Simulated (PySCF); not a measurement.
# ReBr₅N (-3): ligand-field states

Wanted: ligand-field states for ReBr₅N (-3).

Programs: PySCF 2.14.0, with routines of our own; each step states its level. All values are computed. Atoms count from 0.

## 1. The starting structure

7 atoms, charge -3, states of the metal's open shell are computed; geometry from: model start, shaken.

## 2. Optimising the geometry at PBE0-D3(BJ)/def2-SVP

Job settings and geometry (Å):

```
{"job": {"xc": "PBE0", "basis": "def2-SVP", "d3": "d3bj", "grid": 1, "maxiter": 45, "solvent": "water", "kind": "geom"}, "charge": -3, "metal": "Re", "open_shell": "d2"}
Re     0.000020     0.004480    -0.004110
N     -0.013360    -0.006820     1.615130
Br     0.000900     0.020100    -2.447380
Br     2.430690     0.007350     0.005350
Br    -2.438420    -0.013960    -0.000440
Br     0.010430     2.419840    -0.006860
Br    -0.028520    -2.459340    -0.027630
```

Run with:

```bash
> OMP_NUM_THREADS=1 python lf_run.py task.json out
```

This one command runs all jobs of the session in turn.

Output:

```text
step   0  E = -13001.29867283  max force = 0.077301
step   1  E = -13001.34788126  max force = 0.077768
step   2  E = -13001.36374833  max force = 0.016148
step   3  E = -13001.36039617  max force = 0.038838
step   4  E = -13001.36759578  max force = 0.007692
step   5  E = -13001.36908176  max force = 0.010287
step   6  E = -13001.36992867  max force = 0.008921
step   7  E = -13001.37026118  max force = 0.005604
step   8  E = -13001.37062319  max force = 0.001478
step   9  E = -13001.37080494  max force = 0.000931
step  10  E = -13001.37075196  max force = 0.000689
step  11  E = -13001.37076919  max force = 0.000627
step  12  E = -13001.37082820  max force = 0.000530
step  13  E = -13001.37085076  max force = 0.000281
step  14  E = -13001.37084872  max force = 0.000108
optimisation converged
```

It took 43 min on 1 thread of Intel Xeon at 2.50GHz, shared host; peak memory 1.5 GiB.

The steps of the relaxation: (the energy doesn't fall at every step)

```tsv
step	energy from step 0 (eV)	largest force component (eV/Å)
0	0.0000	3.9750
1	-1.3390	3.9990
2	-1.7708	0.8304
3	-1.6796	1.9971
4	-1.8755	0.3955
5	-1.9159	0.5290
6	-1.9390	0.4587
7	-1.9480	0.2882
8	-1.9579	0.0760
9	-1.9628	0.0479
10	-1.9614	0.0354
11	-1.9618	0.0322
12	-1.9634	0.0273
13	-1.9641	0.0144
14	-1.9640	0.0056
```

Distances of close pairs at the start and the end, largest changes first:

```tsv
bond	before (Å)	after (Å)	change (Å)
Re0–Br2	2.443	3.134	+0.691
Re0–Br5	2.415	2.606	+0.190
Re0–Br3	2.431	2.606	+0.176
Re0–Br4	2.439	2.606	+0.167
Re0–Br6	2.464	2.606	+0.142
Re0–N1	1.619	1.642	+0.023
```

The end geometry stands in the next job.

```tsv
at the end point	value
point group (found at 0.08 Å tolerance)	C4v
rotational constants (GHz, main isotopes)	0.293, 0.293, 0.239
```

## 3. Ligand-field states: state-averaged CASSCF in water

Job settings and geometry (Å):

```
{"job": {"kind": "lf", "basis": {"metal": "x2c-TZVPall", "ligand": "x2c-SVPall"}, "nevpt": true, "solvent": "water"}, "charge": -3, "metal": "Re", "open_shell": "d2"}
Re     0.000000     0.000000     0.000000
N      0.000000    -0.000000     1.642093
Br    -0.000000     0.000000    -3.134194
Br     2.587649     0.000000    -0.307986
Br    -2.587649    -0.000000    -0.307986
Br    -0.000000     2.587649    -0.307986
Br     0.000000    -2.587649    -0.307986
```

Method: state-averaged CASSCF of the metal d shell, SC-NEVPT2 on the averaged canonical orbitals, state-interaction spin-orbit coupling.

Output:

```text
basis functions 255, electrons 260, active (2e, 5o)
stage 1: DIIS on the effective Fock matrix, level shift 0.30
cycle   1  E = -29758.8887495840  dE = -2.976e+04  max|g| = 2.439e+00
cycle   2  E = -29761.3157469924  dE = -2.427e+00  max|g| = 1.499e+00
cycle   3  E = -29764.2612466500  dE = -2.945e+00  max|g| = 8.508e-01
cycle   4  E = -29762.9676807774  dE =  1.294e+00  max|g| = 8.615e-01
cycle   5  E = -29763.1807424101  dE = -2.131e-01  max|g| = 7.321e-01
cycle   6  E = -29763.5536436852  dE = -3.729e-01  max|g| = 5.102e-01
cycle   7  E = -29764.2686742207  dE = -7.150e-01  max|g| = 6.162e-01
cycle   8  E = -29764.5185155243  dE = -2.498e-01  max|g| = 2.806e-01
cycle   9  E = -29764.5754048910  dE = -5.689e-02  max|g| = 1.256e-01
cycle  10  E = -29764.5907512587  dE = -1.535e-02  max|g| = 6.483e-02
cycle  11  E = -29764.5949784578  dE = -4.227e-03  max|g| = 3.695e-02
...
cycle  35  E = -29765.1636141133  dE = -1.528e-01  max|g| = 2.764e-01
cycle  36  E = -29765.2189918057  dE = -5.538e-02  max|g| = 7.700e-02
cycle  39  E = -29765.2228240029  dE = -3.832e-03  max|g| = 3.152e-02
cycle  40  E = -29765.2252637385  dE = -2.440e-03  max|g| = 8.248e-03
cycle  41  E = -29765.2254622864  dE = -1.985e-04  max|g| = 3.268e-03
cycle  42  E = -29765.2255119459  dE = -4.966e-05  max|g| = 1.637e-03
cycle  43  E = -29765.2255183186  dE = -6.373e-06  max|g| = 5.917e-04
cycle  44  E = -29765.2255196005  dE = -1.282e-06  max|g| = 2.343e-04
cycle  45  E = -29765.2255197194  dE = -1.190e-07  max|g| = 1.127e-04
cycle  46  E = -29765.2255197357  dE = -1.622e-08  max|g| = 2.438e-05
cycle  47  E = -29765.2255197376  dE = -1.895e-09  max|g| = 5.964e-06
converged average energy = -29765.2255197376

 mult deg   label        CASSCF/cm-1   NEVPT2/cm-1
   1   1   1A1                 0.0           0.0
   3   1   3A2             10744.3       17312.7
   1   1   1A2             15179.6       21594.9
   3   2   3E               6872.9       32456.7
   1   2   1E              12433.5       36826.4
   3   1   3B2             22644.7       40677.3
   1   1   1A1             34913.2       46427.7
   1   1   1B2             32356.1       48063.4
   3   2   3E              26724.1       54951.0
   1   2   1E              31827.3       58633.6
   3   1   3A2             41219.3       61387.4
   3   1   3B1             42678.5       63890.0
   1   1   1B2             47314.2       65993.1
   1   1   1B1             47290.5       66032.0
   1   1   1A1             53953.0       70312.9
   1   1   1B1             52192.2       70730.1
   3   2   3E              53157.7       74258.3
   1   2   1E              56266.7       76445.0
   1   1   1A1             73254.7       89396.1

spin-orbit levels / cm-1
      0.00  x1  1A1 0.96 3A2 0.04
  17936.29  x2  3A2 0.99
  18107.25  x1  3A2 0.94 1A1 0.04
  22144.77  x1  1A2 0.98
  30908.88  x1  3E 0.93 3B2 0.06
  31214.23  x1  3E 0.97
  32167.79  x2  3E 0.83 1E 0.09 3B2 0.06
  34428.79  x1  3E 0.97
  34493.24  x1  3E 0.97
  37190.40  x2  1E 0.78 3E 0.14 3B2 0.06
  41847.02  x1  3B2 0.93 3E 0.06
  42072.82  x2  3B2 0.86 1E 0.10
  47318.85  x1  1A1 0.95 3E 0.03
  48717.76  x1  1B2 0.95
  54362.66  x1  3E 0.92 3B1 0.05
  54733.91  x1  3E 0.96
  55079.37  x2  3E 0.77 1E 0.12 3B1 0.05
  56801.74  x1  3E 0.89 3A2 0.05 1A1 0.03
  56942.93  x1  3E 0.98
  59561.46  x2  1E 0.73 3E 0.18 3A2 0.05
  61309.93  x1  3A2 0.82 1A1 0.08 3E 0.05
  62314.50  x2  3A2 0.89 1E 0.06
  65596.94  x1  3B1 0.90 3E 0.05
  65654.39  x2  3B1 0.87 1E 0.07
  66365.62  x1  1B1 0.92 3E 0.07
  66458.57  x1  1B2 0.90 3E 0.06
  71317.80  x1  1A1 0.67 3E 0.19 3A2 0.12
  71661.19  x1  1B1 0.90 3E 0.06
  73979.33  x1  3E 1.00
  74411.54  x1  3E 0.71 1A1 0.24 1A1 0.04
```

Run time: 7 min. Hardware: 1 thread of Intel Xeon at 2.50GHz, shared host; peak memory 1.4 GiB.

Warnings kept with the result: an active orbital is not mainly the metal shell.

An active orbital is only 40 % metal, under the run's own bar for a metal shell, so levels, ζ, ground spin and magnetism of this run may not be those of the metal's shell and are not read here.

## 4. Ligand-field states: state-averaged CASSCF (basis x2c-TZVPall) in water

Job settings and geometry (Å):

```
{"job": {"kind": "lf", "basis": "x2c-TZVPall", "nevpt": true, "solvent": "water"}, "charge": -3, "metal": "Re", "open_shell": "d2"}
Re     0.000000     0.000000     0.000000
N      0.000000    -0.000000     1.642093
Br    -0.000000     0.000000    -3.134194
Br     2.587649     0.000000    -0.307986
Br    -2.587649    -0.000000    -0.307986
Br    -0.000000     2.587649    -0.307986
Br     0.000000    -2.587649    -0.307986
```

With the program's defaults for keys left out, this is: state-averaged CASSCF of the metal d shell, SC-NEVPT2 on the averaged canonical orbitals, state-interaction spin-orbit coupling.

Output:

```text
basis functions 352, electrons 260, active (2e, 5o)
stage 1: DIIS on the effective Fock matrix, level shift 0.30
cycle   1  E = -29761.5821183944  dE = -2.976e+04  max|g| = 2.263e+00
cycle   2  E = -29762.0123184424  dE = -4.302e-01  max|g| = 2.063e+00
cycle   3  E = -29765.5687040840  dE = -3.556e+00  max|g| = 1.078e+00
cycle   4  E = -29766.7039782018  dE = -1.135e+00  max|g| = 4.406e-01
cycle   5  E = -29766.9256037980  dE = -2.216e-01  max|g| = 1.327e-01
cycle   6  E = -29766.9582608115  dE = -3.266e-02  max|g| = 5.817e-02
cycle   7  E = -29766.9626705633  dE = -4.410e-03  max|g| = 3.094e-02
cycle   8  E = -29766.9645915384  dE = -1.921e-03  max|g| = 2.169e-02
cycle   9  E = -29766.9657201230  dE = -1.129e-03  max|g| = 1.918e-02
cycle  10  E = -29766.9666956584  dE = -9.755e-04  max|g| = 2.259e-02
cycle  11  E = -29766.9676754655  dE = -9.798e-04  max|g| = 2.627e-02
...
cycle  34  E = -29767.4965390100  dE = -1.775e-01  max|g| = 2.753e-01
cycle  35  E = -29767.5801336068  dE = -8.359e-02  max|g| = 4.226e-02
cycle  37  E = -29767.5829553304  dE = -2.822e-03  max|g| = 6.820e-02
cycle  38  E = -29767.5863228098  dE = -3.367e-03  max|g| = 1.192e-02
cycle  39  E = -29767.5865895205  dE = -2.667e-04  max|g| = 4.634e-03
cycle  40  E = -29767.5866541879  dE = -6.467e-05  max|g| = 2.222e-03
cycle  41  E = -29767.5866687700  dE = -1.458e-05  max|g| = 7.996e-04
cycle  42  E = -29767.5866710732  dE = -2.303e-06  max|g| = 2.163e-04
cycle  43  E = -29767.5866712949  dE = -2.216e-07  max|g| = 7.485e-05
cycle  44  E = -29767.5866713311  dE = -3.623e-08  max|g| = 2.621e-05
cycle  45  E = -29767.5866713336  dE = -2.477e-09  max|g| = 7.091e-06
converged average energy = -29767.5866713336

 mult deg   label        CASSCF/cm-1   NEVPT2/cm-1
   1   1   1A1                 0.0           0.0
   3   1   3A2             10561.3       16968.3
   1   1   1A2             14929.7       21150.5
   3   2   3E               6925.8       32377.9
   1   2   1E              12392.0       36604.8
   3   1   3B2             21979.3       39509.8
   1   1   1A1             34483.7       45380.5
   1   1   1B2             31379.8       46421.9
   3   2   3E              26604.7       54266.6
   1   2   1E              31619.1       57808.2
   3   1   3A2             41212.2       60293.7
   3   1   3B1             41940.6       62185.8
   1   1   1B2             47194.8       64618.3
   1   1   1B1             47224.1       64654.1
   1   1   1B1             51168.9       68450.9
   1   1   1A1             53724.1       68806.0
   3   2   3E              52527.1       71961.6
   1   2   1E              55570.1       73997.7
   1   1   1A1             71865.8       85681.4

spin-orbit levels / cm-1
      0.00  x1  1A1 0.96 3A2 0.04
  17597.29  x2  3A2 0.99
  17767.23  x1  3A2 0.94 1A1 0.04
  21711.55  x1  1A2 0.98
  30788.77  x1  3E 0.92 3B2 0.07
  31121.33  x1  3E 0.96
  32018.45  x2  3E 0.81 1E 0.10 3B2 0.08
  34321.92  x1  3E 0.97
  34387.39  x1  3E 0.97
  36916.62  x2  1E 0.74 3E 0.15 3B2 0.08
  40724.61  x1  3B2 0.92 3E 0.07
  41012.28  x2  3B2 0.83 1E 0.14
  46295.54  x1  1A1 0.95
  47104.50  x1  1B2 0.95
  53637.77  x1  3E 0.91 3B1 0.06
  54030.25  x1  3E 0.95
  54336.62  x2  3E 0.75 1E 0.12 3B1 0.06
  56082.80  x1  3E 0.88 3A2 0.06 1A1 0.03
  56256.66  x1  3E 0.98
  58726.16  x2  1E 0.71 3E 0.19 3A2 0.05
  60159.97  x1  3A2 0.80 1A1 0.09 3E 0.06
  61199.79  x2  3A2 0.87 1E 0.06 3B1 0.03
  63932.88  x1  3B1 0.90 3E 0.06
  64025.11  x2  3B1 0.85 1E 0.09
  64948.27  x1  1B1 0.91 3E 0.08
  65047.98  x1  1B2 0.90 3E 0.07
  69428.70  x1  1B1 0.90 3E 0.06
  69695.09  x1  1A1 0.57 3E 0.27 3A2 0.13
  71692.37  x1  3E 1.00
  72258.16  x1  3E 0.61 1A1 0.34 1A1 0.05
```

Wall time 14 min (1 thread of Intel Xeon at 2.50GHz, shared host); peak memory 1.2 GiB.

Warnings kept with the result: an active orbital is not mainly the metal shell.

An active orbital is only 37 % metal, under the run's own bar for a metal shell, so levels, ζ, ground spin and magnetism of this run may not be those of the metal's shell and are not read here.

## 5. Ligand-field states: state-averaged CASSCF (avg hs) in water

The job, as its differences from that of step 4:

```diff
@@ -1,2 +1,2 @@
-{"job": {"kind": "lf", "basis": "x2c-TZVPall", "nevpt": true, "solvent": "water"}, "charge": -3, "metal": "Re", "open_shell": "d2"}
+{"job": {"kind": "lf", "basis": {"metal": "x2c-TZVPall", "ligand": "x2c-SVPall"}, "nevpt": true, "solvent": "water", "avg": "hs"}, "charge": -3, "metal": "Re", "open_shell": "d2"}
 Re     0.000000     0.000000     0.000000
```

Level: state-averaged CASSCF of the metal d shell, SC-NEVPT2 on the averaged canonical orbitals, state-interaction spin-orbit coupling.

Output:

```text
basis functions 255, electrons 260, active (2e, 5o)
stage 1: DIIS on the effective Fock matrix, level shift 0.30
cycle   1  E = -29758.9001368329  dE = -2.976e+04  max|g| = 2.439e+00
cycle   2  E = -29761.3754158461  dE = -2.475e+00  max|g| = 1.481e+00
cycle   3  E = -29764.3535570039  dE = -2.978e+00  max|g| = 8.416e-01
cycle   4  E = -29762.9367590060  dE =  1.417e+00  max|g| = 9.177e-01
cycle   5  E = -29763.1572081206  dE = -2.204e-01  max|g| = 7.517e-01
cycle   6  E = -29763.6226920216  dE = -4.655e-01  max|g| = 5.173e-01
cycle   7  E = -29764.3228071609  dE = -7.001e-01  max|g| = 4.475e-01
cycle   8  E = -29764.5316765030  dE = -2.089e-01  max|g| = 2.954e-01
cycle   9  E = -29764.5890097559  dE = -5.733e-02  max|g| = 1.192e-01
cycle  10  E = -29764.6048330042  dE = -1.582e-02  max|g| = 6.365e-02
cycle  11  E = -29764.6093203748  dE = -4.487e-03  max|g| = 3.093e-02
...
cycle  35  E = -29765.1379139335  dE = -2.111e-01  max|g| = 2.582e-01
cycle  36  E = -29765.2316758675  dE = -9.376e-02  max|g| = 4.854e-02
cycle  38  E = -29765.2369349073  dE = -5.259e-03  max|g| = 1.900e-02
cycle  39  E = -29765.2376585903  dE = -7.237e-04  max|g| = 8.784e-03
cycle  40  E = -29765.2378604776  dE = -2.019e-04  max|g| = 3.521e-03
cycle  41  E = -29765.2378871174  dE = -2.664e-05  max|g| = 3.420e-03
cycle  42  E = -29765.2378956464  dE = -8.529e-06  max|g| = 1.791e-03
cycle  43  E = -29765.2378999366  dE = -4.290e-06  max|g| = 2.805e-04
cycle  44  E = -29765.2379001422  dE = -2.056e-07  max|g| = 1.246e-04
cycle  45  E = -29765.2379001841  dE = -4.183e-08  max|g| = 3.557e-05
cycle  46  E = -29765.2379001879  dE = -3.802e-09  max|g| = 7.326e-06
converged average energy = -29765.2379001879

 mult deg   label        CASSCF/cm-1   NEVPT2/cm-1
   1   1   1A1                 0.0           0.0
   3   1   3A2             10580.5       17347.9
   1   1   1A2             15088.3       21666.3
   3   2   3E               6395.0       33070.2
   1   2   1E              11992.3       37436.4
   3   1   3B2             22352.6       40976.1
   1   1   1A1             34776.2       46560.1
   1   1   1B2             32255.6       48442.1
   3   2   3E              26288.1       55493.6
   1   2   1E              31406.8       59169.0
   3   1   3A2             41126.8       61538.3
   3   1   3B1             42423.4       64189.9
   1   1   1B2             47281.1       66191.7
   1   1   1B1             47263.1       66233.5
   1   1   1A1             53976.6       70567.9
   1   1   1B1             52090.6       71109.2
   3   2   3E              52812.5       74671.4
   1   2   1E              55922.5       76853.7
   1   1   1A1             73078.6       89836.8

spin-orbit levels / cm-1
      0.00  x1  1A1 0.96 3A2 0.04
  17987.55  x2  3A2 0.99
  18162.37  x1  3A2 0.94 1A1 0.04
  22235.94  x1  1A2 0.98
  31506.75  x1  3E 0.92 3B2 0.06
  31825.85  x1  3E 0.96
  32766.29  x2  3E 0.82 1E 0.10 3B2 0.07
  35041.18  x1  3E 0.97
  35107.94  x1  3E 0.97
  37780.11  x2  1E 0.77 3E 0.14 3B2 0.07
  42170.11  x1  3B2 0.93 3E 0.06
  42415.40  x2  3B2 0.85 1E 0.11
  47485.58  x1  1A1 0.95 3E 0.03
  49099.84  x1  1B2 0.95
  54914.33  x1  3E 0.91 3B1 0.06
  55298.00  x1  3E 0.96
  55621.05  x2  3E 0.77 1E 0.12 3B1 0.06
  57323.89  x1  3E 0.88 3A2 0.06 1A1 0.03
  57501.77  x1  3E 0.98
  60087.15  x2  1E 0.71 3E 0.18 3A2 0.06
  61521.84  x1  3A2 0.81 1A1 0.08 3E 0.05
  62523.62  x2  3A2 0.87 1E 0.08
  65930.29  x1  3B1 0.89 3E 0.05 1B2 0.04
  65997.01  x2  3B1 0.87 1E 0.08
  66604.29  x1  1B1 0.92 3E 0.06
  66696.12  x1  1B2 0.89 3E 0.06
  71619.74  x1  1A1 0.69 3E 0.17 3A2 0.11
  72053.79  x1  1B1 0.90 3E 0.07
  74407.50  x1  3E 1.00
  74792.34  x1  3E 0.73 1A1 0.22 1A1 0.04
```

Run time: 6.7 min. Hardware: 1 thread of Intel Xeon at 2.50GHz, shared host; peak memory 1.4 GiB.

Warnings kept with the result: an active orbital is not mainly the metal shell.

An active orbital is only 40 % metal, under the run's own bar for a metal shell, so levels, ζ, ground spin and magnetism of this run may not be those of the metal's shell and are not read here.

## 6. Outcome

```
                            quantity                 value
                         point group                   C4v
rotational constants (main isotopes)  0.29, 0.29, 0.24 GHz
```

**Reading.** Over 14 steps the energy fell by 1.964 eV; of the close pairs, Re0–Br2 changed most, 2.443 to 3.134 Å. Steps 3, 4, 5 are set aside: its active space failed the test for the metal's shell.
